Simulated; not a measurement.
# Ti2Si3: a trial structure relaxed, part 2 of 2

Aim: relax Ti2Si3 from this start, corundum type (R-3c, No. 167), and see where it ends.

DFT PBE, scalar-relativistic, plane waves, PAW. Earlier steps stand in the parts before.

## Step 4: The relaxation

The input, input.yaml:

```yaml
crystal:
  lattice:
    - [2.4450491769, 1.4116498005, 3.663062573]
    - [-2.4450491769, 1.4116498005, 3.663062573]
    - [0.0, -2.823299601, 3.663062573]
  atoms:
    - { symbol: Ti, position: [0.6250837451, 0.6250837451, 0.6250837451] }
    - { symbol: Ti, position: [0.3749162549, 0.3749162549, 0.3749162549] }
    - { symbol: Si, position: [0.5, 0.0, 0.0] }
    - { symbol: Si, position: [0.0, 0.5, 0.0] }
    - { symbol: Si, position: [0.0, 0.0, 0.5] }
basis:
  ecutwfc: 420
kpoints:
  mp_grid: { grid: [12, 12, 12] }
hamiltonian:
  xc: pbe
scf:
  occupations: { method: gaussian, width: 0.1 }
output:
  forces: true
  stress: true
  eigenvalues: true
relax:
  adjacent_minimum: "off"
  f_tol: 0.01
  max_steps: 80
  cell: { stress_tol: 0.05 }
```

The run is started by

```console
> dft run input.yaml --threads 1 --pin off --max-ram 2560MiB --backend cpu --events-out ev --progress --plain --runs-dir out
```

The program printed, cut to the lines that bear on the results:

```text
Warning: RAYON_NUM_THREADS=1 ignored (pool sized by the plan → 1); use --threads N
[...]
Pseudopotentials: kind: paw
Pseudopotential: Ti, paw, valence charge 12, recommended cutoff 420 eV (normal), Ti.paw
Pseudopotential: Si, paw, valence charge 4, recommended cutoff 420 eV (normal), Si.paw
Functional definition: PBE
[...]
Crystal: 5 atoms, lattice volume = 75.860 Å³
Basis set: ecut = 420 eV, 1477 PW (Γ), exchange–correlation on 64×64×64 points (8 copies of the dense FFT grid, shifted against one another)
Bands: 23, of which v1, the nominal top of the filled ones, is band 18 counted from 1 (17 counted from 0)
Symmetry: 12 space group operations
Space group: R-3m (ITA 166), of the structure as read, at distance tolerance 4.2e-5 Å
k-points: 189 of 1728
[...]
SCF iter   1: F=—  HF=-6908.468299 eV  |F-HF|=—  |Δ(HF+E_count)|=         —  Δρ=1.07e-2  dr2=1.43e-1  ethr=1.77e-3  ⟨swp⟩=5.6  Hψ=21570  notcnv=0
[...]
        0.000000      -0.019430       0.000000
        0.000000       0.000000       0.013720
  P = ⅓ Tr σ = -0.0084 GPa (-0.084 kbar)
--- Band table (eV; the first three rows and the last of 189) ---
[... band rows left out ...]
[...]
--- Relaxed structure (2 steps of the walk, 2 accepted, 1 SCFs on fresh bases) ---
  F+E_penalty+E_count = -6908.44252544 eV   max|allowed force component| = 1.256e-3 eV/Å   (the final SCF, on the basis selected at the relaxed cell)
  cell:  # Å, volume = 75.9090 Å³
    - [2.445419769355397, 1.411863762118971, 3.664341700230793]
    - [-2.445419769355397, 1.411863762118971, 3.664341700230793]
    - [5.85375072073125e-37, -2.823727524237942, 3.664341700230793]
  atoms:
    - { symbol: Ti, position: [0.6249455757462188, 0.6249455757462188, 0.6249455757462188] }
    - { symbol: Ti, position: [0.3750544242537811, 0.3750544242537811, 0.3750544242537811] }
    - { symbol: Si, position: [0.49999999999999994, -5.551115123125783e-17, 0.0] }
    - { symbol: Si, position: [-5.551115123125783e-17, 0.49999999999999994, 0.0] }
    - { symbol: Si, position: [0.0, 0.0, 0.4999999999999999] }
```

Wall time 82 s (1 thread of Intel Xeon Platinum 8259CL at 2.50GHz (Skylake/Cascade Lake), shared host); peak memory 0.63 GiB.

Step by step:

| step | E - E(step 1) (eV/cell) | largest force component (eV/Å) | pressure (GPa) | volume (Å³) |
| --- | --- | --- | --- | --- |
| 1 | 0.0000 | 0.0188 | 0.08 | 75.86 |
| 2 | 0.0000 | 0.0013 | -0.01 | 75.91 |
| 3 | 0.0000 | 0.0013 | -0.01 | 75.91 |

Step 1 is the start. Step 3 repeats the geometry before it on a plane-wave basis chosen anew for that cell, so its energy need not be comparable with the rows above.

Lengths and angles in the start's conventional setting:

|  | before | after | change |
| --- | --- | --- | --- |
| a (Å) | 4.890 | 4.891 | 0.0 % |
| b (Å) | 4.890 | 4.891 | 0.0 % |
| c (Å) | 10.989 | 10.993 | 0.0 % |
| volume (Å³/atom) | 15.17 | 15.18 | +0.1 % |
| shortest distance (Å) | 2.445 | 2.445 | 0.0 % |
| space group (0.01 Å) | R-3m | R-3m | same |

Forces and stress were held to the start's 12 operations: a distortion of lower symmetry was not tested.

## Step 5: Results

What follows sums up all 2 parts. Changes of volume or cell count from the first structure of part 1.

Formation energies count from the elements, computed with the same settings in runs not shown here.

| quantity | value |
| --- | --- |
| cell (conventional) | a = 4.891 Å, b = 4.891 Å, c = 10.993 Å, α = 90.00°, β = 90.00°, γ = 120.00° |
| space group | R-3m (No. 166) |
| volume | 15.18 Å³/atom |
| gap on the mesh | none (metal) |
| formation energy from the elements | -0.335 eV/atom |

In words: The structure ended in another space group than at the start: R-3c to R-3m. With -0.34 eV/atom it lies under the elements, which doesn't yet make it stable against other compounds of them.
